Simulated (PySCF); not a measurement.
**PBE0/cc-pVDZ run of Si2H5ClO (SMILES O[SiH]([SiH3])Cl)**

What is the energy change on altering one bond length of Si2H5ClO at PBE0/cc-pVDZ? The job is set up through a Python script.

Program for the calculation: PySCF 2.14.0.

2 further runs of the same task are left out: 2 set aside as unsound or not needed.

## Step 1: Starting point

Si2H5ClO: 9 atoms, total charge 0, spin state singlet. SMILES: `O[SiH]([SiH3])Cl`. Geometry: relaxed at PBE0-D4/def2-TZVP. This is one conformer, not always the lowest.

Bond lengths: O1–Si2 1.639 Å, Si2–Si3 2.335 Å, Si2–Cl4 2.068 Å, O1–H5 0.959 Å, Si2–H6 1.486 Å, Si3–H7 1.487 Å, Si3–H8 1.485 Å, Si3–H9 1.487 Å. Some angles: O1–Si2–Si3 107.4°, O1–Si2–Cl4 110.6°, Si3–Si2–Cl4 108.6°, O1–Si2–H6 111.0°, Si3–Si2–H6 114.5°, Cl4–Si2–H6 104.7°, Si2–O1–H5 118.4°, Si2–Si3–H7 110.4°, Si2–Si3–H8 109.5°, Si2–Si3–H9 108.6°.

## Step 2: The energy at PBE0/cc-pVDZ

Input file calc.py:

```python
# O[SiH]([SiH3])Cl
from pyscf import gto, dft

mol = gto.Mole()
mol.atom = '''
O        0.516900       0.942100      -1.606400
Si      -0.265600       0.799800      -0.173200
Si       0.351900      -1.250200       0.759300
Cl      -2.313400       0.805800      -0.459000
H        0.374000       1.735000      -2.126800
H       -0.002900       1.975800       0.697100
H        1.819900      -1.291800       0.992500
H       -0.039700      -2.350400      -0.158700
H       -0.352700      -1.412300       2.058200
'''
mol.verbose = 3
mol.basis = 'cc-pvdz'
mol.charge = 0
mol.max_memory = 1860
mol.build()

myscf = dft.RKS(mol)
myscf.xc = 'pbe0'
myscf.conv_tol = 1e-10
myscf.grids.level = 5
myscf.kernel()
if not myscf.converged:
    myscf = myscf.newton().run(myscf.mo_coeff, myscf.mo_occ)

e_tot = myscf.e_tot
print('E = %.10f Eh' % e_tot)
```

The run is started by

```bash
$ OMP_NUM_THREADS=1 python calc.py
```

The log of the run:

```text
converged SCF energy = -1117.02024770818
E = -1117.0202477082 Eh
```

Run time: 15 s. Hardware: 1 thread of Intel Xeon 6975P-C (Granite Rapids), shared host; peak memory 0.48 GiB.

## Step 3: The distorted shape at the same level

Input file input.py:

```python
from pyscf import gto, dft

mol = gto.M(
    atom='''
O        0.728263       0.990726      -1.996039
Si      -0.054237       0.848426      -0.562839
Si       0.563263      -1.201574       0.369661
Cl      -2.102037       0.854426      -0.848639
H        0.585363       1.783626      -2.516439
H        0.208463       2.024426       0.307461
H        2.031263      -1.243174       0.602861
H        0.171663      -2.301774      -0.548339
H       -0.352700      -1.412300       2.058200
''',
    charge=0,
    verbose=3,
    max_memory=1860,
    basis='cc-pvdz',
    spin=0,
)

mf = dft.RKS(mol)
mf.xc = 'pbe0'
mf.grids.level = 5
mf.conv_tol = 1e-10
mf.kernel()
if not mf.converged:
    mf = mf.newton().run(mf.mo_coeff, mf.mo_occ)

e_tot = mf.e_tot
print('E = %.10f Eh' % e_tot)
```

The run is started by

```bash
$ OMP_NUM_THREADS=1 python input.py
```

The log of the run:

```text
converged SCF energy = -1116.98544071595
E = -1116.9854407159 Eh
```

Wall time 15 s (1 thread of Intel Xeon 6975P-C (Granite Rapids), shared host); peak memory 0.48 GiB.

## Step 4: Outcome

Level: PBE0/cc-pVDZ.

```
                                                          quantity           value
                                         first shape: total energy  -1117.02025 Eh
                                        first shape: dipole moment          1.46 D
                                          first shape: HOMO energy        -8.06 eV
                                          first shape: LUMO energy         0.02 eV
                                        first shape: HOMO–LUMO gap         8.08 eV
                                     distorted shape: total energy  -1116.98544 Eh
                                    distorted shape: dipole moment          1.86 D
                                      distorted shape: HOMO energy        -8.12 eV
                                      distorted shape: LUMO energy        -0.82 eV
                                    distorted shape: HOMO–LUMO gap         7.30 eV
energy change with the Si3–H9 bond stretched from 1.487 to 1.933 Å        0.947 eV
```

What this shows: With the Si3–H9 bond stretched from 1.487 to 1.933 Å the energy rises by 0.95 eV (21.8 kcal/mol). The first shape isn't relaxed at this level, so the change isn't measured from a minimum.
